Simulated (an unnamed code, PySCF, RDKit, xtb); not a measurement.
# GeSiH5TeF: a search for the lowest isomer, part 2 of 2

Task: start from the formula GeSiH5TeF, draw up candidate structures, narrow them down in stages, and characterise the one that lies lowest at 298.15 K.

xtb, the unnamed code and PySCF; isolated molecules. The steps go on from the part before.

## 11. c426a at MP2/def2-TZVPP

File input.yaml:

```yaml
crystal:
  periodic: [false, false, false]
  atoms:
    - symbol: F
      position_ang: [-0.276107, 2.063315, 2.571061]
    - symbol: Ge
      position_ang: [0.113338, -0.807237, 0.255518]
    - symbol: Si
      position_ang: [0.607683, 2.562427, 1.297919]
    - symbol: Te
      position_ang: [2.135003, 0.756760, 0.558902]
    - symbol: H
      position_ang: [1.435782, 3.728418, 1.709806]
    - symbol: H
      position_ang: [-0.365408, 2.922890, 0.231148]
    - symbol: H
      position_ang: [-1.083562, 0.042032, -0.204140]
    - symbol: H
      position_ang: [0.496216, -1.833463, -0.821837]
    - symbol: H
      position_ang: [-0.207861, -1.513207, 1.580449]
basis:
  gaussian:
    orbitals: def2-TZVPP
correlation:
  method: mp2
  frozen_orbitals: {Si: 5, F: 1, Ge: 9, H: 0, Te: 4}
```

Launch:

```
dft run input.yaml --threads 2 --pin off --max-ram 4350MiB --events-out events.jsonl --progress --plain --runs-dir runs
```

The log of the run, cut to the lines that bear on the results:

```text
Warning: RAYON_NUM_THREADS=2 ignored (pool sized by the plan → 2); use --threads N
Functional definition: HF
  name "HF"
[...]
1622 factors; integrals over basis functions are off by at most 7.1e-4 eV
[...]
mean field -74390.82132544 eV, -2733.8122598003 hartree, gradient 9.2e-6 eV, S^2 0.000000; 0 other end points of the search recorded, 0 dependent functions left out
19 core orbitals not correlated: weight in the atoms' cores, before any rotation towards them, 1.000 or more for the frozen orbitals, at most 0.000 for the correlated occupied ones
reference -74390.82132544 eV, -2733.8122598003 hartree; 23, 23 occupied and 199, 199 virtual orbitals, 1622 factors
second order -29.96325903 eV of doubles, -0.00000000 eV of singles
Total energy: -74420.78458448 eV, -2734.9133892600 hartree
```

Run time: 5.1 s. Hardware: 2 threads of Intel Xeon 6975P-C (Granite Rapids), shared host; peak memory 0.68 GiB.

## 12. c105a at CCSD(T)/def2-SVP

File input.yaml:

```yaml
crystal:
  periodic: [false, false, false]
  atoms:
    - symbol: F
      position_ang: [-0.978903, 1.087554, 2.917552]
    - symbol: Ge
      position_ang: [-0.919407, 1.379944, -0.306471]
    - symbol: Si
      position_ang: [-1.703938, 2.066970, 1.830126]
    - symbol: Te
      position_ang: [1.625906, 1.153994, -0.033403]
    - symbol: H
      position_ang: [-3.178656, 1.919064, 1.999857]
    - symbol: H
      position_ang: [-1.287983, 3.470260, 2.108214]
    - symbol: H
      position_ang: [-1.548783, 0.058446, -0.788050]
    - symbol: H
      position_ang: [-1.141207, 2.460598, -1.380784]
    - symbol: H
      position_ang: [1.397919, 0.460075, 1.463106]
basis:
  gaussian:
    orbitals: def2-SVP
correlation:
  method: ccsd_t
  frozen_orbitals: {Si: 5, F: 1, Ge: 9, H: 0, Te: 4}
```

Launch:

```
dft run input.yaml --threads 2 --pin off --max-ram 4350MiB --events-out events.jsonl --progress --plain --runs-dir runs
```

The log of the run, cut to the lines that bear on the results:

```text
Warning: RAYON_NUM_THREADS=2 ignored (pool sized by the plan → 2); use --threads N
[... 2 set-up lines as earlier in the session ...]
[...]
1199 factors; integrals over basis functions are off by at most 1.4e-3 eV
[...]
mean field -74376.27744743 eV, -2733.2777821414 hartree, gradient 6.6e-7 eV, S^2 0.000000; 0 other end points of the search recorded, 0 dependent functions left out
19 core orbitals not correlated: weight in the atoms' cores, before any rotation towards them, 1.000 or more for the frozen orbitals, at most 0.000 for the correlated occupied ones
reference -74376.27744743 eV, -2733.2777821414 hartree; 23, 23 occupied and 73, 73 virtual orbitals, 1199 factors
second order -17.33080598 eV of doubles, -0.00000000 eV of singles
cycle   1  -17.71982048 eV  change   -3.9e-1 eV  update   1.1e-1
[...]
cycle   8  -18.36758438 eV  change    6.2e-6 eV  update   5.4e-5
perturbative correction -0.45670690 eV, -0.0167836691 hartree
Total energy: -74395.10173871 eV, -2733.9695620866 hartree
```

Wall time 9.6 s (2 threads of Intel Xeon 6975P-C (Granite Rapids), shared host); peak memory 0.61 GiB.

## 13. The ranking

Energies in kcal/mol from c426a; G adds the thermal terms to the CCSD(T)/def2-SVP + MP2/def2-TZVPP - MP2/def2-SVP energy. The columns left of the relaxed level are at the tight-binding geometries.

| label | SMILES | spin | GFN2-xTB | HF/STO-3G | r2SCAN-D4/def2-SVP | PBE0-D3(BJ)/def2-SVP | HF/def2-SVP | MP2/def2-SVP | CCSD(T)/def2-SVP + MP2/def2-TZVPP - MP2/def2-SVP | G | share at equilibrium | T1 |
| --- | --- | --- | --- | --- | --- | --- | --- | --- | --- | --- | --- | --- |
| c426a | F[SiH2][Te][GeH3] | singlet | 0.0 | 0.0 | 0.0 | 0.0 | 0.0 | 0.0 | 0.0 | 0.0 | 100.0 % | 0.010 |
| c105a | F[SiH2][GeH2][TeH] | singlet | 4.4 | 16.6 | 12.2 | 11.2 | 12.8 | 13.1 | 12.4 | 11.9 | < 0.1 % | 0.010 |
| c733a | F[Si@H]([GeH3])[TeH] | singlet | 17.5 | 15.9 | 13.1 | 11.3 | 15.3 | 14.6 | 12.6 | 11.9 | < 0.1 % | 0.011 |

Lowest found: c426a, `F[SiH2][Te][GeH3]`, a singlet of point group C1. Bond lengths: F1–Si3 1.628 Å, Ge2–Te4 2.574 Å, Si3–Te4 2.478 Å, Si3–H5 1.488 Å, Si3–H6 1.488 Å, Ge2–H7 1.538 Å, Ge2–H8 1.536 Å, Ge2–H9 1.535 Å. Some angles: F1–Si3–Te4 110.1°, Ge2–Te4–Si3 89.6°, F1–Si3–H5 109.0°, F1–Si3–H6 106.2°, Te4–Si3–H5 108.1°, Te4–Si3–H6 111.5°, Te4–Ge2–H7 108.1°, Te4–Ge2–H8 107.0°, Te4–Ge2–H9 110.0°, H5–Si3–H6 111.9°.

```xyz
9

F    -0.2761    2.0633    2.5711
Ge    0.1133   -0.8072    0.2555
Si    0.6077    2.5624    1.2979
Te    2.1350    0.7568    0.5589
H     1.4358    3.7284    1.7098
H    -0.3654    2.9229    0.2311
H    -1.0836    0.0420   -0.2041
H     0.4962   -1.8335   -0.8218
H    -0.2079   -1.5132    1.5804
```

## 14. Density, orbitals and dipole (PBE0/def2-TZVPD)

File input.yaml:

```yaml
crystal:
  periodic: [false, false, false]
  atoms:
    - {symbol: F, position_ang: [-0.276107, 2.063315, 2.571061]}
    - {symbol: Ge, position_ang: [0.113338, -0.807237, 0.255518]}
    - {symbol: Si, position_ang: [0.607683, 2.562427, 1.297919]}
    - {symbol: Te, position_ang: [2.135003, 0.756760, 0.558902]}
    - {symbol: H, position_ang: [1.435782, 3.728418, 1.709806]}
    - {symbol: H, position_ang: [-0.365408, 2.922890, 0.231148]}
    - {symbol: H, position_ang: [-1.083562, 0.042032, -0.204140]}
    - {symbol: H, position_ang: [0.496216, -1.833463, -0.821837]}
    - {symbol: H, position_ang: [-0.207861, -1.513207, 1.580449]}
basis:
  gaussian: {orbitals: def2-TZVPD}
total_charge: 0
hamiltonian: {xc: pbe0}
output: {forces: true, orbitals: {seedname: orbitals}}
```

Launch:

```
dft run input.yaml --threads 2 --pin off --max-ram 4350MiB --events-out events.jsonl --progress --plain --runs-dir runs
```

The log of the run, cut to the lines that bear on the results:

```text
Warning: RAYON_NUM_THREADS=2 ignored (pool sized by the plan → 2); use --threads N
[... 2 set-up lines as earlier in the session ...]
[...]
1651 factors; their error is unknown
[...]
mean field -74478.98950918 eV, -2737.0523807901 hartree, gradient 3.8e-5 eV, S^2 0.000000; 0 other end points of the search recorded, 0 dependent functions left out
[...]
reference -74478.98955195 eV, -2737.0523823618 hartree; 42, 42 occupied and 199, 199 virtual orbitals, 1651 factors
[...]
Atom 4 at     1.435782     3.728418     1.709806 Å, force    -0.105588    -0.090980    -0.012354 eV/Å
Atom 5 at    -0.365408     2.922890     0.231148 Å, force     0.063272    -0.033788     0.123807 eV/Å
Atom 6 at    -1.083562     0.042032    -0.204140 Å, force     0.022025    -0.029002     0.007102 eV/Å
Atom 7 at     0.496216    -1.833463    -0.821837 Å, force    -0.011945     0.017854     0.023906 eV/Å
Atom 8 at    -0.207861    -1.513207     1.580449 Å, force     0.007382     0.009259    -0.028654 eV/Å
Dipole moment:    -0.004873    -0.050313    -0.227000 e Å
```

It took 7.2 s on 2 threads of Intel Xeon 6975P-C (Granite Rapids), shared host; peak memory 0.92 GiB.

## 15. Frequencies after a tight-binding relaxation (GFN2-xTB)

File start.xyz:

```xyz
9
c426a
F     -0.276107     2.063315     2.571061
Ge     0.113338    -0.807237     0.255518
Si     0.607683     2.562427     1.297919
Te     2.135003     0.756760     0.558902
H      1.435782     3.728418     1.709806
H     -0.365408     2.922890     0.231148
H     -1.083562     0.042032    -0.204140
H      0.496216    -1.833463    -0.821837
H     -0.207861    -1.513207     1.580449
```

Launch:

```
xtb start.xyz --gfn 2 --ohess tight
```

The log of the run, cut to the lines that bear on the results:

```text
[...]
         ::                     SUMMARY                     ::
         :::::::::::::::::::::::::::::::::::::::::::::::::::::
         :: total energy             -14.124422876876 Eh    ::
         :: gradient norm              0.000275332284 Eh/a0 ::
         :: HOMO-LUMO gap              4.362492366734 eV    ::
         ::.................................................::
         :: SCC energy               -14.186496401358 Eh    ::
         :: -> isotropic ES            0.021688704569 Eh    ::
         :: -> anisotropic ES          0.000302131990 Eh    ::
         :: -> anisotropic XC         -0.000974234367 Eh    ::
         :: -> dispersion             -0.006994943776 Eh    ::
         :: repulsion energy           0.062073524481 Eh    ::
         :: add. restraining           0.000000000000 Eh    ::
         :: total charge              -0.000000000000 e     ::
         :::::::::::::::::::::::::::::::::::::::::::::::::::::
[...]
          | TOTAL ENERGY              -14.124422876875 Eh   |
          | TOTAL ENTHALPY            -14.073530840929 Eh   |
          | TOTAL FREE ENERGY         -14.118267874604 Eh   |
          | GRADIENT NORM               0.000275274528 Eh/α |
[...]
```

## 16. Electronic excitations (TD-B3LYP/def2-SVPD)

An in-house driver calls PySCF's response routines at TD-B3LYP/def2-SVPD; it has no typed input.

The log of the run:

```text
coarse grid: 39520 points
cycle   1  E = -2734.8639862652  dE = -2.633e+01  |g| = 3.076e+00  |ddm| = 1.157e+01
cycle   2  E = -2729.9314919867  dE =  4.932e+00  |g| = 3.877e+00  |ddm| = 2.665e+01
cycle   3  E = -2736.7070941439  dE = -6.776e+00  |g| = 1.005e+00  |ddm| = 2.477e+01
cycle   4  E = -2737.0545892472  dE = -3.475e-01  |g| = 6.668e-01  |ddm| = 2.730e+00
cycle   5  E = -2737.1718822372  dE = -1.173e-01  |g| = 2.672e-01  |ddm| = 1.015e+00
cycle   6  E = -2737.1847429823  dE = -1.286e-02  |g| = 5.138e-02  |ddm| = 2.643e-01
cycle   7  E = -2737.1851630088  dE = -4.200e-04  |g| = 2.550e-02  |ddm| = 8.817e-02
cycle   8  E = -2737.1853837990  dE = -2.208e-04  |g| = 4.131e-03  |ddm| = 3.958e-02
cycle   9  E = -2737.1853858167  dE = -2.018e-06  |g| = 9.122e-04  |ddm| = 3.797e-03
final grid: 77472 points
cycle  10  E = -2737.1853657878  dE =  1.302e-07  |g| = 1.189e-03  |ddm| = 4.118e-03
cycle  11  E = -2737.1853652693  dE =  5.185e-07  |g| = 1.751e-03  |ddm| = 4.442e-03
cycle  12  E = -2737.1853662728  dE = -1.003e-06  |g| = 2.064e-04  |ddm| = 2.611e-03
cycle  13  E = -2737.1853662790  dE = -6.183e-09  |g| = 2.618e-05  |ddm| = 1.711e-04
cycle  14  E = -2737.1853662791  dE = -1.146e-10  |g| = 6.488e-06  |ddm| = 3.753e-05
converged SCF energy = -2737.1853662791

Static polarisability (au): isotropic 104.661, principal 84.566 104.210 125.206

Singlet excitations
state   eV       nm        f      main configurations
  1   4.0196    308.4   0.00263   H->L 0.98
  2   4.7836    259.2   0.01623   H->L+1 0.98
  3   5.1181    242.2   0.02127   H->L+2 0.95
  4   5.6636    218.9   0.01911   H->L+3 0.98
  5   5.9063    209.9   0.00756   H->L+4 0.47, H-1->L 0.43
  6   6.0797    203.9   0.04514   H->L+4 0.43, H-1->L 0.31, H-2->L 0.13
  7   6.2663    197.9   0.01991   H->L+5 0.61, H-2->L 0.32
  8   6.4214    193.1   0.01374   H->L+6 0.74, H->L+5 0.11, H->L+7 0.09

Triplet excitations (Tamm-Dancoff, eV): 3.6795 4.3914 4.7949
```

The roots found:

```
excited state  energy (eV)  strength
            1        4.020    0.0026
            2        4.784    0.0162
            3        5.118    0.0213
            4        5.664    0.0191
            5        5.906    0.0076
            6        6.080    0.0451
            7        6.266    0.0199
            8        6.421    0.0137
```

## 17. The cation at the same geometry (PBE0/def2-TZVPD)

File input.yaml:

```yaml
crystal:
  periodic: [false, false, false]
  atoms:
    - symbol: F
      position_ang: [-0.276107, 2.063315, 2.571061]
    - symbol: Ge
      position_ang: [0.113338, -0.807237, 0.255518]
    - symbol: Si
      position_ang: [0.607683, 2.562427, 1.297919]
    - symbol: Te
      position_ang: [2.135003, 0.756760, 0.558902]
    - symbol: H
      position_ang: [1.435782, 3.728418, 1.709806]
    - symbol: H
      position_ang: [-0.365408, 2.922890, 0.231148]
    - symbol: H
      position_ang: [-1.083562, 0.042032, -0.204140]
    - symbol: H
      position_ang: [0.496216, -1.833463, -0.821837]
    - symbol: H
      position_ang: [-0.207861, -1.513207, 1.580449]
basis:
  gaussian:
    orbitals: def2-TZVPD
total_charge: 1
magnetization:
  spin_polarized: true
  initial_magnetization: 1
hamiltonian:
  xc: {name: PBE0}
```

Launch:

```
dft run input.yaml --threads 2 --pin off --max-ram 4350MiB --events-out events.jsonl --progress --plain --runs-dir runs
```

The log of the run, cut to the lines that bear on the results:

```text
Warning: RAYON_NUM_THREADS=2 ignored (pool sized by the plan → 2); use --threads N
[... 2 set-up lines as earlier in the session ...]
[...]
1651 factors; their error is unknown
[...]
mean field -74470.40560712 eV, -2736.7369282076 hartree, gradient 5.1e-5 eV, S^2 0.754657; 0 other end points of the search recorded, 0 dependent functions left out
reference -74470.40564952 eV, -2736.7369297660 hartree; 42, 41 occupied and 199, 200 virtual orbitals, 1651 factors
Total energy: -74470.40564952 eV, -2736.7369297660 hartree
```

Run time: 11 s. Hardware: 2 threads of Intel Xeon 6975P-C (Granite Rapids), shared host; peak memory 1.2 GiB.

Difference from the parent: 8.58 eV.

## 18. The anion at the same geometry (PBE0/def2-TZVPD)

File input.yaml:

```yaml
crystal:
  periodic: [false, false, false]
  atoms:
    - {symbol: F, position_ang: [-0.276107, 2.063315, 2.571061]}
    - {symbol: Ge, position_ang: [0.113338, -0.807237, 0.255518]}
    - {symbol: Si, position_ang: [0.607683, 2.562427, 1.297919]}
    - {symbol: Te, position_ang: [2.135003, 0.756760, 0.558902]}
    - {symbol: H, position_ang: [1.435782, 3.728418, 1.709806]}
    - {symbol: H, position_ang: [-0.365408, 2.922890, 0.231148]}
    - {symbol: H, position_ang: [-1.083562, 0.042032, -0.204140]}
    - {symbol: H, position_ang: [0.496216, -1.833463, -0.821837]}
    - {symbol: H, position_ang: [-0.207861, -1.513207, 1.580449]}
basis:
  gaussian:
    orbitals: def2-TZVPD
total_charge: -1
magnetization:
  spin_polarized: true
  initial_magnetization: 1
hamiltonian:
  xc: pbe0
scf:
  lower_state_search: off
```

Launch:

```
dft run input.yaml --threads 2 --pin off --max-ram 4350MiB --events-out events.jsonl --progress --plain --runs-dir runs
```

The log of the run, cut to the lines that bear on the results:

```text
Warning: RAYON_NUM_THREADS=2 ignored (pool sized by the plan → 2); use --threads N
[... 2 set-up lines as earlier in the session ...]
[...]
1651 factors; their error is unknown
[...]
mean field -74478.86905129 eV, -2737.0479540444 hartree, gradient 6.0e-6 eV, S^2 0.752143; 0 other end points of the search recorded, 0 dependent functions left out
reference -74478.86910326 eV, -2737.0479559541 hartree; 43, 42 occupied and 198, 199 virtual orbitals, 1651 factors
Total energy: -74478.86910326 eV, -2737.0479559541 hartree
Checks for a lower state left out: stability, starts, cluster_reference, orbital_swaps, neighbouring_geometries, increment
```

Wall time 9.6 s (2 threads of Intel Xeon 6975P-C (Granite Rapids), shared host); peak memory 1 GiB.

Parent less the species with the added electron: -0.12 eV. The extra electron isn't bound at this geometry, so the number measures the basis, not the molecule.

## 19. The triplet at the same geometry (PBE0/def2-TZVPD)

Changes to input.yaml since step 18:

```diff
@@ -15,9 +15,6 @@
     orbitals: def2-TZVPD
-total_charge: -1
 magnetization:
   spin_polarized: true
-  initial_magnetization: 1
+  initial_magnetization: 2
 hamiltonian:
-  xc: pbe0
-scf:
-  lower_state_search: off
+  xc: {name: PBE0}
```

Launch:

```
dft run input.yaml --threads 2 --pin off --max-ram 4350MiB --events-out events.jsonl --progress --plain --runs-dir runs
```

The log of the run, cut to the lines that bear on the results:

```text
Warning: RAYON_NUM_THREADS=2 ignored (pool sized by the plan → 2); use --threads N
[... 2 set-up lines as earlier in the session ...]
[...]
1651 factors; their error is unknown
[...]
mean field -74475.06848260 eV, -2736.9082857210 hartree, gradient 1.7e-5 eV, S^2 2.005789; 6 other end points of the search recorded, 0 dependent functions left out
reference -74475.06855625 eV, -2736.9082884278 hartree; 43, 41 occupied and 198, 200 virtual orbitals, 1651 factors
Total energy: -74475.06855625 eV, -2736.9082884278 hartree
```

Wall time 19 s (2 threads of Intel Xeon 6975P-C (Granite Rapids), shared host); peak memory 1.2 GiB.

It lies 3.92 eV above the singlet.

## 20. Results

The summary covers parts 1 to 2.

| quantity | value |
| --- | --- |
| lowest structure found | F[SiH2][Te][GeH3], singlet, C1 |
| next finalist | F[SiH2][GeH2][TeH], singlet, 11.9 kcal/mol higher in G |
| share at equilibrium, among the finalists | 100.0 % |
| funnel | 51 starts, 48 minima at GFN2-xTB, 19 screening runs, 1 rescued, 5 relaxed, 3 ranked |
| harmonic wavenumbers, lowest and highest (PBE0-D3(BJ)/def2-SVP) | 22 and 2270 cm⁻¹ |
| rotational constants, same geometry | 0.05911, 0.04067, 0.02561 cm⁻¹ |
| dipole moment (PBE0/def2-TZVPD) | 1.12 D |
| HOMO energy (PBE0/def2-TZVPD) | -6.72 eV |
| LUMO energy (PBE0/def2-TZVPD) | -1.19 eV |
| HOMO–LUMO gap (PBE0/def2-TZVPD) | 5.53 eV |
| lowest excitation (TD-B3LYP/def2-SVPD) | 4.02 eV (f = 0.003) |
| strongest of the states computed, same level | 6.08 eV (f = 0.045) |
| lowest triplet excitation, same level, Tamm-Dancoff | 3.68 eV |
| vertical ionisation energy | 8.58 eV |
| vertical electron affinity | -0.12 eV (unbound: the value depends on the basis) |
| vertical triplet less singlet | +3.92 eV |

What this shows: The lowest structure found is `F[SiH2][Te][GeH3]`. Among the finalists first place is clear (11.9 kcal/mol); structures outside the list aren't covered. GFN2-xTB, HF/STO-3G, r2SCAN-D4/def2-SVP, PBE0-D3(BJ)/def2-SVP, HF/def2-SVP and MP2/def2-SVP already put its bonding pattern lowest among the structures in one piece. Spin-orbit coupling, which matters for elements this heavy, is left out. 6 minima inside the window were never screened. Lowest found is not proven lowest: the search is finite, and each finalist counts with one conformer. Patterns outside the rules of the enumeration were met only by chance. The lowest isomer need not be the one that is made and kept in a bottle, which depends on barriers.
